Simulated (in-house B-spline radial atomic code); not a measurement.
**Fm¹⁰⁺: density, ELF and screening along the radius**

How do the shells of Fm¹⁰⁺ show in real space, and how much do the settings move them?

Program: in-house B-spline radial atomic code version 1. Level of theory: several methods, spin-polarised, as named in each step; spherical all-electron atom at the radial basis limit. These are calculated values, not measurements, unless marked.

### Step 1. The atom as given

```
element       : fermium (Z = 100)
charge        : +10
electrons     : 90
configuration : [Xe] 4f14 5d9 5f4 6s2 6p6 7d1
nucleus       : point (non-relativistic runs) or finite (X2C runs)
```

The outer shells:

[Xe] 4f14 5d9 5f4 6s2 6p6 7d1
```
[Xe] core
4f [↑↓][↑↓][↑↓][↑↓][↑↓][↑↓][↑↓]
5d [↑↓][↑↓][↑↓][↑↓][↑ ]
5f [↑ ][↑ ][↑ ][↑ ][  ][  ][  ]
6s [↑↓]
6p [↑↓][↑↓][↑↓]
7d [↑ ][  ][  ][  ][  ]
```

Where spins are not typed, each open shell is filled with up spins first.

### Step 2. LDA (VWN5), non-rel., [Xe] 4f14 5d9 5f4 6s2 6p6 7d1

The run's settings:

```ini
Z = 100
electrons = 90.0
configuration = [Xe] 4f14 5d9 5f4 6s2 6p6 7d1
hamiltonian = nr
method = lda,vwn
spin_polarised = True
```

Started as:

```sh
> python run_scf.py task.json out
```

task.json lists these runs, among others, and the program works through them in turn.

The program writes no log. Results of the run, from its result record (rounded, main fields):

```text
{
  "status": "converged",
  "scf [iteration, energy, orbital gradient]": [
    [1, -31179.8713555, 1.79],
    [2, -31216.9277652, 1.04],
    [3, -31235.4891693, 0.254],
    [4, -31236.4564649, 0.077],
    [5, -31236.5089735, 0.0287],
    [6, -31236.5223861, 0.00767],
    [7, -31236.522758, 0.000189],
    [8, -31236.5227583, 9.58e-06],
    [9, -31236.5227583, 5.66e-07]
  ],
  "energy [hartree]": {"total": -31236.5227583, "kinetic": 31228.9983718, "nuclear": -73459.9183418, "coulomb": 11473.6127786, "xc": -479.215566848},
  "orbitals [hartree, bohr; first row names the columns]": [
    ["name", "occ", "eps", "<r>", "<r^2>", "<1/r>", "r_max", "density_at_nucleus", "spin_orbit_zeta"],
    ["1s up", 1.0, -4395.2017, 0.015119, 0.00030529, 99.395, 0.010043, 314460.0, "-"],
    ["1s down", 1.0, -4395.2009, 0.015119, 0.00030529, 99.395, 0.010043, 314460.0, "-"],
    ["2s up", 1.0, -781.8609, 0.063076, 0.0046578, 23.655, 0.05421, 35575.0, "-"],
    ["2s down", 1.0, -781.843, 0.063075, 0.0046577, 23.656, 0.05421, 35576.0, "-"],
    ["2p up", 3.0, -759.00257, 0.053125, 0.003411, 23.712, 0.041894, "-", 95.059],
    ["2p down", 3.0, -758.98889, 0.053125, 0.0034109, 23.712, 0.041894, "-", 95.061],
    ["3s up", 1.0, -208.27415, 0.15601, 0.027699, 9.3857, 0.14576, 8362.4, "-"],
    ["3s down", 1.0, -208.22617, 0.15601, 0.027698, 9.3861, 0.14575, 8363.4, "-"],
    ["3p up", 3.0, -196.85445, 0.14761, 0.025153, 9.3584, 0.13628, "-", 21.859],
    ["3p down", 3.0, -196.8094, 0.1476, 0.025152, 9.359, 0.13628, "-", 21.862],
    ["3d up", 5.0, -175.4497, 0.12743, 0.018873, 9.3203, 0.10578, "-", 3.7045],
    ["3d down", 5.0, -175.41086, 0.12743, 0.01887, 9.3209, 0.10577, "-", 3.7051],
    ["4s up", 1.0, -60.390743, 0.32789, 0.12078, 4.3252, 0.31431, 2326.2, "-"],
    ["4s down", 1.0, -60.356568, 0.32779, 0.1207, 4.3262, 0.31432, 2327.0, "-"],
    ["4p up", 3.0, -54.958341, 0.32579, 0.12007, 4.2563, 0.31015, "-", 5.8856],
    ["4p down", 3.0, -54.92291, 0.32568, 0.11998, 4.2573, 0.31016, "-", 5.8877],
    ["4d up", 5.0, -44.770516, 0.31881, 0.11649, 4.1212, 0.29633, "-", 0.92178],
    ["4d down", 5.0, -44.731509, 0.31867, 0.11637, 4.1222, 0.29635, "-", 0.92208],
    ["5s up", 1.0, -18.931292, 0.6497, 0.47036, 2.1053, 0.62702, 662.24, "-"],
    ["5s down", 1.0, -18.764894, 0.64923, 0.46982, 2.108, 0.62625, 664.33, "-"],
    ["5p up", 3.0, -16.665009, 0.66852, 0.49981, 2.0267, 0.64029, "-", 1.5982],
    ["5p down", 3.0, -16.497236, 0.66817, 0.49948, 2.0288, 0.63947, "-", 1.6026],
    ["4f up", 7.0, -30.536272, 0.29959, 0.10382, 3.9183, 0.24662, "-", 0.20452],
    ["4f down", 7.0, -30.488579, 0.29943, 0.10367, 3.9194, 0.24668, "-", 0.20461],
    ["5d up", 5.0, -12.592798, 0.71382, 0.57447, 1.859, 0.67012, "-", 0.22178],
    ["5d down", 4.0, -12.424535, 0.71407, 0.57524, 1.8595, 0.66925, "-", 0.22207],
    ["5f up", 4.0, -7.5276383, 0.82648, 0.78266, 1.553, 0.73719, "-", 0.036276],
    ["6s up", 1.0, -7.2276372, 1.257, 1.7486, 1.0515, 1.2182, 185.07, "-"],
    ["6s down", 1.0, -7.1498268, 1.2646, 1.7688, 1.0427, 1.224, 181.15, "-"],
    ["6p up", 3.0, -6.3812378, 1.3287, 1.9574, 0.99019, 1.2808, "-", 0.42656],
    ["6p down", 3.0, -6.3131818, 1.3369, 1.98, 0.98175, 1.2877, "-", 0.41722],
    ["7d up", 1.0, -2.773322, 2.6827, 7.9723, 0.49135, 2.7182, "-", 0.020039]
  ],
  "sum_r [bohr^k]": {"-1": 734.5992, "1": 41.17917, "2": 39.54761},
  "density_at_nucleus [bohr^-3]": 723141.0,
  "spin_density_at_nucleus [bohr^-3]": -0.95211,
  "mass_velocity [hartree]": -8656.502,
  "darwin [hartree]": 6048.859,
  "radius_at_0.001 [bohr]": 3.789,
  "radius_enclosing_fraction [bohr]": {"0.5": 0.2984, "0.9": 1.065, "0.99": 2.264},
  "slater [hartree]": {
    "F0(5d up,5d up)": 1.2565,
    "F2(5d up,5d up)": 0.66821,
    "F4(5d up,5d up)": 0.45934,
    "F0(5d up,5d down)": 1.2563,
    "F2(5d up,5d down)": 0.66776,
    "F4(5d up,5d down)": 0.45891,
    "F0(5d up,5f up)": 1.162,
    "F2(5d up,5f up)": 0.59981,
    "F4(5d up,5f up)": 0.40429,
    "G1(5d up,5f up)": 0.74485,
    "G3(5d up,5f up)": 0.47207,
    "G5(5d up,5f up)": 0.34171,
    "F0(5d up,7d up)": 0.44158,
    "F2(5d up,7d up)": 0.082458,
    "F4(5d up,7d up)": 0.037157,
    "G0(5d up,7d up)": 0.013292,
    "G2(5d up,7d up)": 0.019145,
    "G4(5d up,7d up)": 0.017597,
    "F0(5d down,5d down)": 1.2561,
    "F2(5d down,5d down)": 0.66732,
    "F4(5d down,5d down)": 0.45847,
    "F0(5d down,5f up)": 1.1618,
    "F2(5d down,5f up)": 0.5994,
    "F4(5d down,5f up)": 0.4039,
    "F0(5d down,7d up)": 0.44157,
    "F2(5d down,7d up)": 0.082486,
    "F4(5d down,7d up)": 0.037186,
    "F0(5f up,5f up)": 1.0878,
    "F2(5f up,5f up)": 0.5642,
    "F4(5f up,5f up)": 0.37978,
    "F6(5f up,5f up)": 0.28365,
    "F0(5f up,7d up)": 0.43531,
    "F2(5f up,7d up)": 0.093254,
    "F4(5f up,7d up)": 0.043466,
    "G1(5f up,7d up)": 0.020541,
    "G3(5f up,7d up)": 0.022932,
    "G5(5f up,7d up)": 0.020382,
    "F0(7d up,7d up)": 0.33355,
    "F2(7d up,7d up)": 0.18244,
    "F4(7d up,7d up)": 0.1283
  }
}
```

Run time: 0.24 s. Hardware: 1 thread, shared host.

radius_at_0.001 is where the density falls to 0.001 electrons per bohr³.

The record's radial tables, every 2nd point:

```csv
r (bohr),4πr²n (1/bohr),ELF,screened charge r·V (e),reduced gradient s,4πr²(n↑−n↓)
0.00312,47.45,0.9977,97.74,0.4410,-0.00006
0.00493,82.75,0.9940,96.49,0.4926,-0.0001080
0.00779,118.4,0.9730,94.63,0.5752,-0.0001322
0.0123,130.0,0.8054,91.93,0.6699,0.0002204
0.0195,121.7,0.3652,88.04,0.5515,0.004425
0.0307,153.6,0.5187,82.64,0.2671,0.03601
0.0486,188.7,0.6821,75.29,0.3792,0.1844
0.0768,164.0,0.3890,66.05,0.3161,0.5020
0.121,186.4,0.6651,55.02,0.2951,0.9256
0.192,128.5,0.3402,42.97,0.2869,2.337
0.303,134.4,0.7218,31.22,0.3382,0.8505
0.479,51.15,0.2694,22.16,0.3773,2.697
0.757,37.36,0.6116,15.37,0.5102,8.001
1.20,14.23,0.4908,11.65,0.5202,2.484
1.89,2.642,0.1970,10.35,1.787,0.08792
2.99,0.5680,0.09399,10.05,1.443,0.5482
4.73,0.02036,0.003472,10.00,11.88,0.02036
7.47,0.00000,0.00000,10.00,355.4,0.00000
```

### Step 3. LDA (VWN5), X2C, [Rn] 5f3 7s1

The run's settings:

```ini
Z = 100
electrons = 90.0
configuration = [Rn] 5f3 7s1
hamiltonian = x2c
method = lda,vwn
spin_polarised = True
nucleus = fermi
rms_radius = 5.885171946257791
mass_number = 257
atomic_mass = 257.095105419
speed_of_light = 137.035999084
```

From the record:

```text
{
  "status": "converged",
  "iterations": 9,
  "energy [hartree]": {"total": -34694.0594531, "kinetic": 44715.0177676, "nuclear": -91055.3610108, "coulomb": 12189.015847, "xc": -542.732057004},
  "orbitals [hartree, bohr; first row names the columns]": [
    ["name", "occ", "eps", "<r>"],
    ["1s up", 1.0, -5214.9588, 0.011017],
    ["1s down", 1.0, -5214.9561, 0.011017],
    ["2s up", 1.0, -1013.1022, 0.049233],
    ["2s down", 1.0, -1013.0995, 0.049233],
    ["2p up", 3.0, -825.38613, 0.047129],
    ["2p down", 3.0, -825.38375, 0.047129],
    ["3s up", 1.0, -268.07806, 0.12946],
    ["3s down", 1.0, -268.05383, 0.12946],
    ["3p up", 3.0, -216.72651, 0.13495],
    ["3p down", 3.0, -216.70139, 0.13494],
    ["3d up", 5.0, -173.89551, 0.12456],
    ["3d down", 5.0, -173.87459, 0.12455],
    ["4s up", 1.0, -76.865925, 0.27929],
    ["4s down", 1.0, -76.847956, 0.27929],
    ["4p up", 3.0, -60.015001, 0.30285],
    ["4p down", 3.0, -59.997871, 0.30283],
    ["4d up", 5.0, -43.915603, 0.31478],
    ["4d down", 5.0, -43.896661, 0.31472],
    ["5s up", 1.0, -23.213542, 0.5634],
    ["5s down", 1.0, -23.140093, 0.56278],
    ["5p up", 3.0, -17.665796, 0.63087],
    ["5p down", 3.0, -17.578917, 0.6302],
    ["4f up", 7.0, -28.221894, 0.30431],
    ["4f down", 7.0, -28.196289, 0.30423],
    ["5d up", 5.0, -12.036508, 0.71689],
    ["5d down", 5.0, -11.94117, 0.7165],
    ["6s up", 1.0, -8.2796989, 1.113],
    ["6s down", 1.0, -8.2048732, 1.1157],
    ["6p up", 3.0, -6.5438428, 1.2797],
    ["6p down", 3.0, -6.4817523, 1.2821],
    ["5f up", 3.0, -6.7899807, 0.86779],
    ["7s up", 1.0, -4.0574992, 2.0228]
  ],
  "sum_r [bohr^k]": {"-1": 969.7636, "1": 39.11693, "2": 33.79743}
}
```

It took 0.31 s on 1 thread, shared host.

Fields along the radius, from the same record (one point in 4):

```csv
r (bohr),4πr²n (1/bohr),ELF,screened charge r·V (e),reduced gradient s,4πr²(n↑−n↓)
0.00290,133.4,0.9975,97.42,0.7555,0.01466
0.00707,160.6,0.9267,94.34,0.7855,0.009249
0.0172,132.1,0.3165,88.25,0.4683,0.001782
0.0421,196.8,0.6991,76.61,0.4439,0.01184
0.103,196.8,0.6848,58.02,0.2594,0.3635
0.250,146.7,0.6692,35.18,0.2086,1.071
0.610,48.11,0.6174,17.66,0.3428,3.319
1.49,7.557,0.5210,10.55,0.9491,0.7499
3.63,0.02319,0.5561,10.00,12.36,0.02283
```

### Step 4. Hartree-Fock, non-rel., [Xe] 4f14 5d9 5f4 6s2 6p6 6d1

The run's settings:

```ini
Z = 100
electrons = 90.0
configuration = [Xe] 4f14 5d9 5f4 6s2 6p6 6d1
hamiltonian = nr
method = hf
spin_polarised = True
```

From the record:

```text
{
  "status": "converged",
  "iterations": 10,
  "energy [hartree]": {"total": -31245.531291, "kinetic": 31245.5310677, "nuclear": -73498.1740798, "coulomb": 11491.7147618, "exact_exchange": -484.603040728},
  "orbitals [hartree, bohr; first row names the columns]": [
    ["name", "occ", "eps", "<r>"],
    ["1s up", 1.0, -4424.8637, 0.015113],
    ["1s down", 1.0, -4424.8628, 0.015113],
    ["2s up", 1.0, -793.92247, 0.063032],
    ["2s down", 1.0, -793.88511, 0.06303],
    ["2p up", 3.0, -769.71915, 0.053146],
    ["2p down", 3.0, -769.68432, 0.053144],
    ["3s up", 1.0, -214.23649, 0.15577],
    ["3s down", 1.0, -214.14044, 0.15575],
    ["3p up", 3.0, -202.20075, 0.14756],
    ["3p down", 3.0, -202.10194, 0.14753],
    ["3d up", 5.0, -179.99025, 0.12755],
    ["3d down", 5.0, -179.87845, 0.12753],
    ["4s up", 1.0, -63.511131, 0.32617],
    ["4s down", 1.0, -63.458826, 0.32598],
    ["4p up", 3.0, -57.72641, 0.32437],
    ["4p down", 3.0, -57.667619, 0.32415],
    ["4d up", 5.0, -46.979971, 0.31767],
    ["4d down", 5.0, -46.896275, 0.31783],
    ["5s up", 1.0, -20.291742, 0.64909],
    ["5s down", 1.0, -19.878138, 0.64797],
    ["5p up", 3.0, -17.792491, 0.66852],
    ["5p down", 3.0, -17.316811, 0.66769],
    ["4f up", 7.0, -31.973177, 0.29913],
    ["4f down", 7.0, -31.853128, 0.29913],
    ["5d up", 5.0, -13.266612, 0.71594],
    ["5d down", 4.0, -12.779989, 0.71576],
    ["5f up", 4.0, -7.7840218, 0.82702],
    ["6s up", 1.0, -7.5508409, 1.2734],
    ["6s down", 1.0, -7.3885001, 1.2826],
    ["6p up", 3.0, -6.5311897, 1.3459],
    ["6p down", 3.0, -6.3658271, 1.3577],
    ["6d up", 1.0, -5.0119272, 1.5291]
  ],
  "sum_r [bohr^k]": {"-1": 734.9817, "1": 40.16273, "2": 34.56499}
}
```

Run time: 0.49 s. Hardware: 1 thread, shared host.

Fields along the radius, from the same record (one point in 4):

```csv
r (bohr),4πr²n (1/bohr),ELF,screened charge r·V (e),reduced gradient s,4πr²(n↑−n↓)
0.00270,38.67,0.9982,98.04,0.4293,-0.0001228
0.00643,105.0,0.9867,95.50,0.5363,-0.0003141
0.0153,125.3,0.5774,90.25,0.6679,0.001091
0.0365,174.7,0.6528,80.08,0.2792,0.07822
0.0868,168.8,0.4313,63.21,0.2438,0.6296
0.207,128.8,0.3705,40.91,0.2122,2.557
0.492,49.72,0.2823,21.60,0.3319,3.273
1.17,14.96,0.4311,11.56,0.4714,3.180
2.79,0.1015,0.01420,10.00,8.097,0.03605
```

### Step 5. Hartree-Fock, non-rel., [Xe] 4f14 5d9 5f4 6s2 6p6 7s1

The run's settings:

```ini
Z = 100
electrons = 90.0
configuration = [Xe] 4f14 5d9 5f4 6s2 6p6 7s1
hamiltonian = nr
method = hf
spin_polarised = True
```

From the record:

```text
{
  "status": "converged",
  "iterations": 10,
  "energy [hartree]": {"total": -31244.2798862, "kinetic": 31244.2796218, "nuclear": -73480.1853459, "coulomb": 11476.1484885, "exact_exchange": -484.522650601},
  "orbitals [hartree, bohr; first row names the columns]": [
    ["name", "occ", "eps", "<r>"],
    ["1s up", 1.0, -4425.054, 0.015113],
    ["1s down", 1.0, -4425.0502, 0.015113],
    ["2s up", 1.0, -794.11421, 0.063031],
    ["2s down", 1.0, -794.07899, 0.06303],
    ["2p up", 3.0, -769.90909, 0.053146],
    ["2p down", 3.0, -769.87829, 0.053144],
    ["3s up", 1.0, -214.42522, 0.15577],
    ["3s down", 1.0, -214.32712, 0.15575],
    ["3p up", 3.0, -202.38765, 0.14755],
    ["3p down", 3.0, -202.28895, 0.14753],
    ["3d up", 5.0, -180.17614, 0.12755],
    ["3d down", 5.0, -180.06718, 0.12753],
    ["4s up", 1.0, -63.696591, 0.32612],
    ["4s down", 1.0, -63.640538, 0.32597],
    ["4p up", 3.0, -57.907565, 0.32435],
    ["4p down", 3.0, -57.849434, 0.32414],
    ["4d up", 5.0, -47.157388, 0.31767],
    ["4d down", 5.0, -47.078344, 0.31781],
    ["5s up", 1.0, -20.467832, 0.64868],
    ["5s down", 1.0, -20.051405, 0.64778],
    ["5p up", 3.0, -17.960286, 0.66844],
    ["5p down", 3.0, -17.489264, 0.66745],
    ["4f up", 7.0, -32.153324, 0.2991],
    ["4f down", 7.0, -32.035208, 0.29911],
    ["5d up", 5.0, -13.428232, 0.71565],
    ["5d down", 4.0, -12.950482, 0.7154],
    ["5f up", 4.0, -7.9439065, 0.8241],
    ["6s up", 1.0, -7.6674474, 1.2603],
    ["6s down", 1.0, -7.5376771, 1.2767],
    ["6p up", 3.0, -6.6085906, 1.3383],
    ["6p down", 3.0, -6.5073999, 1.3491],
    ["7s up", 1.0, -3.7495285, 2.2796]
  ],
  "sum_r [bohr^k]": {"-1": 734.8019, "1": 40.82905, "2": 37.44477}
}
```

Run time: 0.47 s. Hardware: 1 thread, shared host.

Fields along the radius, from the same record (one point in 4):

```csv
r (bohr),4πr²n (1/bohr),ELF,screened charge r·V (e),reduced gradient s,4πr²(n↑−n↓)
0.00299,44.77,0.9979,97.83,0.4373,0.003576
0.00737,115.0,0.9783,94.89,0.5635,0.007523
0.0181,121.9,0.4102,88.77,0.6021,0.002851
0.0447,188.8,0.7035,76.76,0.3479,0.1476
0.110,186.6,0.6287,57.43,0.2471,0.8150
0.271,144.1,0.6865,33.89,0.2344,1.715
0.669,45.88,0.6876,16.87,0.3699,8.017
1.65,5.820,0.5139,10.47,1.088,0.3103
4.06,0.01961,0.9160,10.00,12.85,0.01954
```

### Step 6. Results

| run | total energy (hartree) | highest level (eV) | radius holding 50 / 90 / 99 % (bohr) | radius at n = 0.001 (bohr) | ELF minima on the full grid (bohr) |
| --- | --- | --- | --- | --- | --- |
| LDA (VWN5), non-rel., [Xe] 4f14 5d9 5f4 6s2 6p6 7d1 | -31236.5228 | -75.466 | 0.298 / 1.06 / 2.26 | 3.79 | 0.025, 0.077, 0.19, 0.48, 0.95, 2.4 |
| LDA (VWN5), X2C, [Rn] 5f3 7s1 | -34694.0595 | -110.41 | 0.290 / 1.02 / 1.97 | 3.11 | 0.017, 0.066, 0.16, 0.49, 0.95, 2.3 |
| Hartree-Fock, non-rel., [Xe] 4f14 5d9 5f4 6s2 6p6 6d1 | -31245.5313 | -136.38 | 0.298 / 1.06 / 1.90 | 2.80 | 0.024, 0.070, 0.21, 0.49, 0.94 |
| Hartree-Fock, non-rel., [Xe] 4f14 5d9 5f4 6s2 6p6 7s1 | -31244.2799 | -102.03 | 0.298 / 1.06 / 2.13 | 3.37 | 0.023, 0.070, 0.17, 0.43, 1.1, 2.1 |

In the first run ELF has 6 minima on the grid, which mark the borders between shells. On the record's full grid the screened charge (r times the electrostatic potential) falls from 99.9 near the nucleus to 10.00 at 9.4 bohr; far out it tends to the net charge, 10. The radius that holds 99 % of the electrons runs from 1.90 bohr (Hartree-Fock, non-rel., [Xe] 4f14 5d9 5f4 6s2 6p6 6d1) to 2.26 bohr (LDA (VWN5), non-rel., [Xe] 4f14 5d9 5f4 6s2 6p6 7d1). The grid is coarse (about 26 % a step), so the places of minima are rough. For X2C runs ELF uses the non-relativistic kinetic energy density, and the fields carry no picture-change correction.
